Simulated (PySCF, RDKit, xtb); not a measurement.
# GeAsH: a search for the lowest isomer

Given the formula GeAsH and nothing else, which arrangement of the atoms is the most stable in the gas at 400 K, and what are its properties?

The funnel: GFN2-xTB relaxations, single points with a density functional, relaxations at BLYP-D3(BJ)/def2-SVP, harmonic vibrations (at GFN2-xTB), and a last energy at a higher level. All values are calculated.

1 further run of the same task is left out (set aside as unsound or not needed).

**1. Possible bonding patterns**

A program enumerates the bonding patterns with one Lewis structure each (two rings at most, one unusual centre or charged pair), with their diastereomers. O–O, O–halogen and N–halogen bonds and N–N–N chains are not drawn. That gives 3 candidates.

```csv
label,SMILES,spin
c066,[GeH]#[As],singlet
c304,[Ge]=[AsH],triplet
c560,[Ge]=[AsH],singlet
```

Candidates are built by distance geometry, with a force field where one applies, in up to four conformers (letters a to d). 2 starts with atoms placed at random are added, to find patterns that the rules miss.

**2. First filter: tight binding**

All 6 starts are relaxed the same way. One of them, c560a (enumerated, embedded by distance geometry and UFF), in full:

Input file start.xyz:

```xyz
3
c560a
As    -0.379145     1.073065    -0.110463
Ge    -1.245146     1.201697     1.688719
H      1.106414     1.332841    -0.165266
```

On the command line:

```sh
$ xtb start.xyz --gfn 2 --opt
```

The log of the run, shortened:

```text
* xtb version 6.7.1
[...]
          :  # basis functions                  21          :
[...]
          :  # electrons                        10          :
[...]
          :  Hamiltonian                  GFN2-xTB          :
[...]
          :  net charge                          0          :
          :  unpaired electrons                  0          :
[...]
   *** convergence criteria satisfied after 14 iterations ***
[...]
   *** GEOMETRY OPTIMIZATION CONVERGED AFTER 9 ITERATIONS ***
[...]
   *** convergence criteria satisfied after 3 iterations ***
[...]
         ::                     SUMMARY                     ::
         :::::::::::::::::::::::::::::::::::::::::::::::::::::
         :: total energy              -4.775697271982 Eh    ::
         :: gradient norm              0.000275065050 Eh/a0 ::
         :: HOMO-LUMO gap              1.753551096437 eV    ::
         ::.................................................::
         :: SCC energy                -4.788238779614 Eh    ::
         :: -> isotropic ES           -0.005140554870 Eh    ::
         :: -> anisotropic ES          0.000450599152 Eh    ::
         :: -> anisotropic XC         -0.000309870363 Eh    ::
         :: -> dispersion             -0.001595545517 Eh    ::
         :: repulsion energy           0.012541507632 Eh    ::
         :: add. restraining           0.000000000000 Eh    ::
         :: total charge              -0.000000000000 e     ::
         :::::::::::::::::::::::::::::::::::::::::::::::::::::
[...]
         5        2.0000           -0.3109162              -8.4605 (HOMO)
         6                         -0.2464744              -6.7069 (LUMO)
[...]
     #   Z          covCN         q      C6AA      α(0)
     1  33 As       1.920    -0.085   234.817    28.742
     2  32 Ge       0.954     0.139   284.861    36.094
     3   1 H        0.969    -0.054     4.190     3.199
[...]
     #   Z sym  total        # sym  WBO       # sym  WBO       # sym  WBO
 ---------------------------------------------------------------------------
     1  33 As   3.013 --     2 Ge   2.165     3 H    0.848
     2  32 Ge   2.314 --     1 As   2.165     3 H    0.149
     3   1 H    0.997 --     1 As   0.848     2 Ge   0.149
 ---------------------------------------------------------------------------
[...]
molecular dipole:
                 x           y           z       tot (Debye)
 q only:       -0.274       0.030       0.502
   full:       -0.250       0.134       1.131       2.963
molecular quadrupole (traceless):
[...]
          | TOTAL ENERGY               -4.775697271982 Eh   |
          | GRADIENT NORM               0.000275065050 Eh/α |
          | HOMO-LUMO GAP               1.753551096437 eV   |
           -------------------------------------------------
[...]
```

**3. Distinct minima at GFN2-xTB**

6 of the 6 relaxations converged; the search merged 3 into others by its test of bonds and energy. 3 distinct structures remain:

```csv
label,start,SMILES after,spin,energy (kcal/mol)
c770,random and drawn,[Ge]=[AsH],singlet,0.0
c066a,drawn,[GeH]#[As],singlet,13.0
c304a,drawn,[Ge][AsH] ‡,triplet,37.5
```

‡ marks the bonded skeleton alone, with all bonds drawn single: no Lewis structure was assigned that passes a check against the bond lengths.

GFN2-xTB has no spin polarisation, so it can't rank spin states and is rough for open shells.

**4. Second filter: single points**

A choice of the minima (the low ones first, few conformers of a pattern, up to a cap) and the lowest that fell apart get a single point at r2SCAN-D4/def2-SVP on the tight-binding geometry, and one at HF/STO-3G for comparison. Some singlets are also tried as triplets at the same geometry (label ending in t). The first, c770:

Input file run.py:

```python
from pyscf import gto, dft

molecule = gto.M(
    atom=[
    ('As', (1.142928, -0.243264, 0.478097)),
    ('Ge', (-1.019955, 0.262284, 0.726316)),
    ('H', (0.581507, -0.376559, -0.945392)),
],
    spin=0,
    verbose=3,
    max_memory=3720,
    basis='def2-svp',
)

mf = dft.RKS(molecule, xc='r2scan')
mf = mf.density_fit(auxbasis='def2-universal-jkfit')
mf.max_cycle = 100
mf.grids.level = 3
mf.disp = 'd4'
mf.conv_tol = 1e-09
mf.kernel()
if not mf.converged:
    mf = mf.newton().run(mf.mo_coeff, mf.mo_occ)

energy = mf.e_tot
print(f'total energy: {energy:.8f} hartree')
```

On the command line:

```sh
$ OMP_NUM_THREADS=2 python run.py
```

The log of the run:

```text
converged SCF energy = -4312.90929829595
total energy: -4312.90929830 hartree
```

Run time: 5.4 s. Hardware: 2 threads of Intel Xeon Platinum 8259CL at 2.50GHz (Skylake/Cascade Lake), shared host; peak memory 0.28 GiB.

Relative energies in kcal/mol, each column from its lowest structure that stays in one piece:

```csv
label,SMILES,spin,GFN2-xTB,HF/STO-3G,r2SCAN-D4/def2-SVP
c770,[Ge]=[AsH],singlet,0.0,0.0,0.0
c066a,[GeH]#[As],singlet,13.0,3.6,8.7
c304a,[Ge][AsH] ‡,triplet,37.5,5.0,28.2
c066at,[GeH]#[As],triplet,–,–,58.8
```

‡ marks the bonded skeleton alone, with all bonds drawn single: no Lewis structure was assigned that passes a check against the bond lengths.

**5. Refinement at BLYP-D3(BJ)/def2-SVP**

3 candidates are relaxed at BLYP-D3(BJ)/def2-SVP (chosen among the lowest in one piece, with other spins of them). The first, c770:

Input file input.py:

```python
from pyscf import gto, dft
from pyscf.geomopt.geometric_solver import kernel as optimise

mol = gto.Mole()
mol.atom = [
    ('As', (1.142928, -0.243264, 0.478097)),
    ('Ge', (-1.019955, 0.262284, 0.726316)),
    ('H', (0.581507, -0.376559, -0.945392)),
]
mol.basis = 'def2-svp'
mol.max_memory = 3720
mol.spin = 0
mol.verbose = 3
mol.build()

myscf = dft.RKS(mol)
myscf.xc = 'blyp'
myscf = myscf.density_fit(auxbasis='def2-universal-jkfit')
myscf.max_cycle = 100
myscf.grids.level = 3
myscf.disp = 'd3bj'
myscf.conv_tol = 1e-09
converged, mol_eq = optimise(myscf, maxsteps=120, convergence_set='GAU')
print('converged:', converged)
print(mol_eq.tostring())

myscf.reset(mol_eq)
mol = mol_eq
myscf.kernel()
if not myscf.converged:
    myscf = myscf.newton().run(myscf.mo_coeff, myscf.mo_occ)
e_final = myscf.e_tot
print('E = %.10f Eh' % e_final)
```

On the command line:

```sh
$ OMP_NUM_THREADS=2 python input.py
```

The log of the run:

```text
#|     Arguments passed to driver run_optimizer():      |#
convergence_set           GAU
maxiter                   120
----------------------------------------------------------
Custom engine selected.
Bonds will be generated from interatomic distances less than 1.20 times sum of covalent radii
9 internal coordinates being used (instead of 9 Cartesians)
Internal coordinate system (atoms numbered from 1):
Distance 1-2
Distance 1-3
Angle 2-1-3
Translation-X 1-3
Translation-Y 1-3
Translation-Z 1-3
Rotation-A 1-3
Rotation-B 1-3
Rotation-C 1-3
> ===== Optimization Info: ====
> Job type: Energy minimization
> Maximum number of optimization cycles: 120
> Initial / maximum trust radius (Angstrom): 0.100 / 0.300
> Convergence Criteria:
> Will converge when all 5 criteria are reached:
>  |Delta-E| < 1.00e-06
>  RMS-Grad  < 3.00e-04
>  Max-Grad  < 4.50e-04
>  RMS-Disp  < 1.20e-03
>  Max-Disp  < 1.80e-03
> === End Optimization Info ===

Geometry optimization cycle 1
Cartesian coordinates (Angstrom)
 Atom        New coordinates             dX        dY        dZ
  As   1.142928  -0.243264   0.478097    0.000000  0.000000  0.000000
  Ge  -1.019955   0.262284   0.726316    0.000000  0.000000 -0.000000
   H   0.581507  -0.376559  -0.945392    0.000000  0.000000  0.000000

WARN: Mole.unit (angstrom) is changed to Bohr

converged SCF energy = -4313.039273873
--------------- DFRKS_Scanner gradients ---------------
         x                y                z
0 As    -0.0230624105     0.0032097083    -0.0096686191
1 Ge     0.0161539669    -0.0034043944     0.0002821369
2 H     0.0069215381     0.0001905756     0.0093815011
----------------------------------------------
cycle 1: E = -4313.03927387  dE = -4313.04  norm(grad) = 0.0323146
Step    0 : Gradient = 1.866e-02/2.521e-02 (rms/max) Energy = -4313.0392738730
Hessian Eigenvalues: 5.00000e-02 5.00000e-02 5.00000e-02 ... 1.53740e-01 1.60000e-01 1.73131e-01

Geometry optimization cycle 2
Cartesian coordinates (Angstrom)
 Atom        New coordinates             dX        dY        dZ
  As   1.183690  -0.249184   0.494381    0.040762 -0.005920  0.016284
  Ge  -1.033084   0.262091   0.708420   -0.013129 -0.000193 -0.017896
   H   0.553458  -0.370315  -0.943621   -0.028049  0.006244  0.001771
converged SCF energy = -4313.04097932425
--------------- DFRKS_Scanner gradients ---------------
         x                y                z
0 As    -0.0033562229     0.0003177264    -0.0022532523
1 Ge     0.0000309875     0.0003686579     0.0021193081
2 H     0.0033330679    -0.0006876734     0.0001368284
----------------------------------------------
cycle 2: E = -4313.04097932  dE = -0.00170545  norm(grad) = 0.00571591
Step    1 : Displace = 3.308e-02/4.442e-02 (rms/max) Trust = 1.000e-01 (=) Grad = 3.300e-03/4.055e-03 (rms/max) E (change) = -4313.0409793243 (-1.705e-03) Quality = 1.186
Hessian Eigenvalues: 4.99997e-02 5.00000e-02 5.00000e-02 ... 8.97773e-02 1.58503e-01 2.37065e-01

Geometry optimization cycle 3
Cartesian coordinates (Angstrom)
 Atom        New coordinates             dX        dY        dZ
  As   1.219153  -0.254773   0.505873    0.035463 -0.005588  0.011493
  Ge  -1.014949   0.249979   0.661585    0.018135 -0.012112 -0.046835
   H   0.499449  -0.352532  -0.908358   -0.054009  0.017783  0.035264
converged SCF energy = -4313.04169745104
--------------- DFRKS_Scanner gradients ---------------
         x                y                z
0 As     0.0016268435    -0.0005682853    -0.0012290103
1 Ge    -0.0040569581     0.0012345873     0.0020535511
2 H     0.0024227149    -0.0006618148    -0.0008158266
----------------------------------------------
cycle 3: E = -4313.04169745  dE = -0.000718127  norm(grad) = 0.00580115
Step    2 : Displace = 5.344e-02/6.682e-02 (rms/max) Trust = 1.414e-01 (+) Grad = 3.349e-03/4.712e-03 (rms/max) E (change) = -4313.0416974510 (-7.181e-04) Quality = 1.736
Hessian Eigenvalues: 2.07676e-02 5.00000e-02 5.00000e-02 ... 5.00150e-02 1.60234e-01 2.84491e-01

Geometry optimization cycle 4
Cartesian coordinates (Angstrom)
 Atom        New coordinates             dX        dY        dZ
  As   1.322929  -0.273311   0.526561    0.103776 -0.018538  0.020688
  Ge  -0.924899   0.199441   0.485591    0.090050 -0.050538 -0.175994
   H   0.305604  -0.283714  -0.753891   -0.193845  0.068818  0.154466
converged SCF energy = -4313.04018200641
--------------- DFRKS_Scanner gradients ---------------
         x                y                z
0 As     0.0062241533    -0.0015697968    -0.0013375274
1 Ge     0.0006925865    -0.0016155319    -0.0082591033
2 H    -0.0069192949     0.0031812901     0.0095856328
----------------------------------------------
cycle 4: E = -4313.04018201  dE = 0.00151544  norm(grad) = 0.0162535
Step    3 : Displace = 1.994e-01/2.563e-01 (rms/max) Trust = 2.000e-01 (+) Grad = 9.384e-03/1.224e-02 (rms/max) E (change) = -4313.0401820064 (+1.515e-03) Quality = -1.164
Rejecting step - quality is lower than -1.0
Hessian Eigenvalues: 2.07676e-02 5.00000e-02 5.00000e-02 ... 5.00150e-02 1.60234e-01 2.84491e-01

Geometry optimization cycle 5
Cartesian coordinates (Angstrom)
 Atom        New coordinates             dX        dY        dZ
  As   1.270769  -0.263311   0.519921   -0.052160  0.010000 -0.006640
  Ge  -0.968909   0.224551   0.573973   -0.044010  0.025110  0.088382
   H   0.401826  -0.318685  -0.835151    0.096222 -0.034971 -0.081259
converged SCF energy = -4313.0424036669
--------------- DFRKS_Scanner gradients ---------------
         x                y                z
0 As     0.0032623814    -0.0009217039    -0.0012434678
1 Ge    -0.0037284134     0.0007542283    -0.0002434996
2 H     0.0004418190     0.0001688875     0.0014824096
----------------------------------------------
cycle 5: E = -4313.04240367  dE = -0.00222166  norm(grad) = 0.00547625
Step    4 : Displace = 9.901e-02/1.263e-01 (rms/max) Trust = 9.972e-02 (x) Grad = 3.162e-03/3.812e-03 (rms/max) E (change) = -4313.0424036669 (-7.062e-04) Quality = 0.772
Hessian Eigenvalues: 4.99220e-02 5.00000e-02 5.00000e-02 ... 5.20107e-02 1.71858e-01 2.48604e-01

Geometry optimization cycle 6
Cartesian coordinates (Angstrom)
 Atom        New coordinates             dX        dY        dZ
  As   1.263694  -0.261184   0.523033   -0.007075  0.002128  0.003111
  Ge  -0.967293   0.225436   0.580901    0.001615  0.000885  0.006928
   H   0.407910  -0.321704  -0.845009    0.006084 -0.003019 -0.009858
converged SCF energy = -4313.04245851449
--------------- DFRKS_Scanner gradients ---------------
         x                y                z
0 As     0.0012290838    -0.0002820149    -0.0000883711
1 Ge    -0.0014232065     0.0003288633     0.0001318323
2 H     0.0001692494    -0.0000444939    -0.0000469922
----------------------------------------------
cycle 6: E = -4313.04245851  dE = -5.48476e-05  norm(grad) = 0.0019447
Step    5 : Displace = 9.282e-03/1.182e-02 (rms/max) Trust = 1.410e-01 (+) Grad = 1.123e-03/1.467e-03 (rms/max) E (change) = -4313.0424585145 (-5.485e-05) Quality = 1.196
Hessian Eigenvalues: 4.98735e-02 4.99996e-02 5.00000e-02 ... 5.67418e-02 1.46774e-01 2.17360e-01

Geometry optimization cycle 7
Cartesian coordinates (Angstrom)
 Atom        New coordinates             dX        dY        dZ
  As   1.265536  -0.261114   0.525087    0.001842  0.000070  0.002054
  Ge  -0.960390   0.222922   0.575162    0.006904 -0.002514 -0.005739
   H   0.400253  -0.319337  -0.841124   -0.007657  0.002367  0.003885
converged SCF energy = -4313.04246398987
--------------- DFRKS_Scanner gradients ---------------
         x                y                z
0 As    -0.0000955841     0.0000608085     0.0002500131
1 Ge     0.0003285918    -0.0000954212    -0.0001498966
2 H    -0.0002582169     0.0000363853    -0.0001046740
----------------------------------------------
cycle 7: E = -4313.04246399  dE = -5.47537e-06  norm(grad) = 0.000542074
Step    6 : Displace = 7.588e-03/9.291e-03 (rms/max) Trust = 1.994e-01 (+) Grad = 3.130e-04/3.736e-04 (rms/max) E (change) = -4313.0424639899 (-5.475e-06) Quality = 0.531
Hessian Eigenvalues: 4.94196e-02 4.99999e-02 5.00000e-02 ... 8.53481e-02 1.44448e-01 2.21070e-01

Geometry optimization cycle 8
Cartesian coordinates (Angstrom)
 Atom        New coordinates             dX        dY        dZ
  As   1.264248  -0.261038   0.523678   -0.001288  0.000076 -0.001409
  Ge  -0.962389   0.224014   0.578999   -0.001999  0.001092  0.003837
   H   0.404064  -0.320546  -0.843463    0.003810 -0.001209 -0.002339
converged SCF energy = -4313.04246621117
--------------- DFRKS_Scanner gradients ---------------
         x                y                z
0 As     0.0000222800     0.0000053323     0.0000793707
1 Ge    -0.0000288865     0.0000063433    -0.0000076680
2 H    -0.0000187238    -0.0000094689    -0.0000755092
----------------------------------------------
cycle 8: E = -4313.04246621  dE = -2.22131e-06  norm(grad) = 0.000117898
Step    7 : Displace = 3.849e-03/4.746e-03 (rms/max) Trust = 1.994e-01 (=) Grad = 6.807e-05/8.261e-05 (rms/max) E (change) = -4313.0424662112 (-2.221e-06) Quality = 1.002
Hessian Eigenvalues: 4.79612e-02 4.99999e-02 5.00000e-02 ... 8.55127e-02 1.39462e-01 2.36590e-01

Geometry optimization cycle 9
Cartesian coordinates (Angstrom)
 Atom        New coordinates             dX        dY        dZ
  As   1.264774  -0.261179   0.523081    0.000525 -0.000141 -0.000596
  Ge  -0.961844   0.223968   0.579534    0.000545 -0.000046  0.000535
   H   0.403810  -0.320430  -0.843277   -0.000253  0.000117  0.000186
converged SCF energy = -4313.04246630182
--------------- DFRKS_Scanner gradients ---------------
         x                y                z
0 As     0.0000045682    -0.0000000921     0.0000278897
1 Ge    -0.0000333367     0.0000054094    -0.0000185723
2 H     0.0000033470    -0.0000030657    -0.0000129745
----------------------------------------------
cycle 9: E = -4313.0424663  dE = -9.06439e-08  norm(grad) = 4.97311e-05
Step    8 : Displace = 1.846e-04/2.604e-04 (rms/max) Trust = 2.821e-01 (+) Grad = 2.871e-05/3.854e-05 (rms/max) E (change) = -4313.0424663018 (-9.064e-08) Quality = 1.433
Hessian Eigenvalues: 4.79612e-02 4.99999e-02 5.00000e-02 ... 8.55127e-02 1.39462e-01 2.36590e-01
Converged! =D

converged: True
As          1.26477360       -0.26117922        0.52308144
Ge         -0.96184382        0.22396826        0.57953393
H           0.40381049       -0.32042958       -0.84327665
converged SCF energy = -4313.04246630184
E = -4313.0424663018 Eh
```

It took 37 s on 2 threads of Intel Xeon Platinum 8259CL at 2.50GHz (Skylake/Cascade Lake), shared host; peak memory 0.55 GiB.

Energy change by step (eV): 0.0000, -0.0464, -0.0659, -0.0247, -0.0852, -0.0867, -0.0868, -0.0869, -0.0869.

After the run. Bond lengths: As1–Ge2 2.280 Å, As1–H3 1.616 Å. Angles: Ge2–As1–H3 60.6°.

**6. After refinement**

```csv
label,spin,r2SCAN-D4/def2-SVP (kcal/mol),"BLYP-D3(BJ)/def2-SVP, relaxed (kcal/mol)",time
c770,singlet,0.0,0.0,37 s
c066a,singlet,8.7,12.3,18 s
c304a,triplet,28.2,31.6,32 s
```

c770: Bond lengths: As1–Ge2 2.280 Å, As1–H3 1.616 Å. Angles: Ge2–As1–H3 60.6°.

c066a: Bond lengths: As1–Ge2 2.138 Å, Ge2–H3 1.553 Å. Angles: As1–Ge2–H3 179.9°.

c304a: Bond lengths: As1–Ge2 2.517 Å, As1–H3 1.560 Å. Angles: Ge2–As1–H3 96.3°.

**7. Are they minima? Harmonic frequencies**

The lowest few go on as finalists. In this search the thermal terms come from GFN2-xTB at its own nearest minimum. The first, c770:

Input file start.xyz:

```xyz
3
c770
As     1.264774    -0.261179     0.523081
Ge    -0.961844     0.223968     0.579534
H      0.403810    -0.320430    -0.843277
```

On the command line:

```sh
$ xtb start.xyz --gfn 2 --ohess tight
```

The log of the run, shortened:

```text
* xtb version 6.7.1
[...]
          :  # basis functions                  21          :
[...]
          :  # electrons                        10          :
[...]
          :  Hamiltonian                  GFN2-xTB          :
[...]
          :  net charge                          0          :
          :  unpaired electrons                  0          :
[...]
   *** convergence criteria satisfied after 15 iterations ***
[...]
   *** GEOMETRY OPTIMIZATION CONVERGED AFTER 7 ITERATIONS ***
[...]
   *** convergence criteria satisfied after 3 iterations ***
[...]
         ::                     SUMMARY                     ::
         :::::::::::::::::::::::::::::::::::::::::::::::::::::
         :: total energy              -4.775697352261 Eh    ::
         :: gradient norm              0.000081361750 Eh/a0 ::
         :: HOMO-LUMO gap              1.754685830432 eV    ::
         ::.................................................::
         :: SCC energy                -4.788281975372 Eh    ::
         :: -> isotropic ES           -0.005136367936 Eh    ::
         :: -> anisotropic ES          0.000449597933 Eh    ::
         :: -> anisotropic XC         -0.000310819522 Eh    ::
         :: -> dispersion             -0.001595381747 Eh    ::
         :: repulsion energy           0.012584623111 Eh    ::
         :: add. restraining           0.000000000000 Eh    ::
         :: total charge               0.000000000000 e     ::
         :::::::::::::::::::::::::::::::::::::::::::::::::::::
[...]
         5        2.0000           -0.3109564              -8.4616 (HOMO)
         6                         -0.2464729              -6.7069 (LUMO)
[...]
     #   Z          covCN         q      C6AA      α(0)
     1  33 As       1.920    -0.085   234.818    28.742
     2  32 Ge       0.954     0.139   284.863    36.094
     3   1 H        0.969    -0.054     4.188     3.198
[...]
molecular dipole:
                 x           y           z       tot (Debye)
 q only:       -0.511       0.147       0.213
   full:       -1.130       0.261       0.113       2.962
molecular quadrupole (traceless):
[...]
          | TOTAL ENERGY               -4.775697352260 Eh   |
          | TOTAL ENTHALPY             -4.765736961880 Eh   |
          | TOTAL FREE ENERGY          -4.796942653750 Eh   |
          | GRADIENT NORM               0.000081350895 Eh/α |
[...]
```

**8. Zero-point energy and free-energy terms**

As xtb prints them, at 298.15 K, with its own treatment of low modes (the shares below are weighted at 400 K all the same):

```csv
label,SMILES,spin,lowest mode (cm⁻¹),zero-point (kcal/mol),G − E (kcal/mol)
c770,[Ge]=[AsH],singlet,350,3.5,-13.3
c066a,[GeH]#[As],singlet,228,3.4,-12.3
c304a,[Ge][AsH] ‡,triplet,254,3.4,-13.6
```

‡ marks the bonded skeleton alone, with all bonds drawn single: no Lewis structure was assigned that passes a check against the bond lengths.

(Part 1 of 2 ends here.)
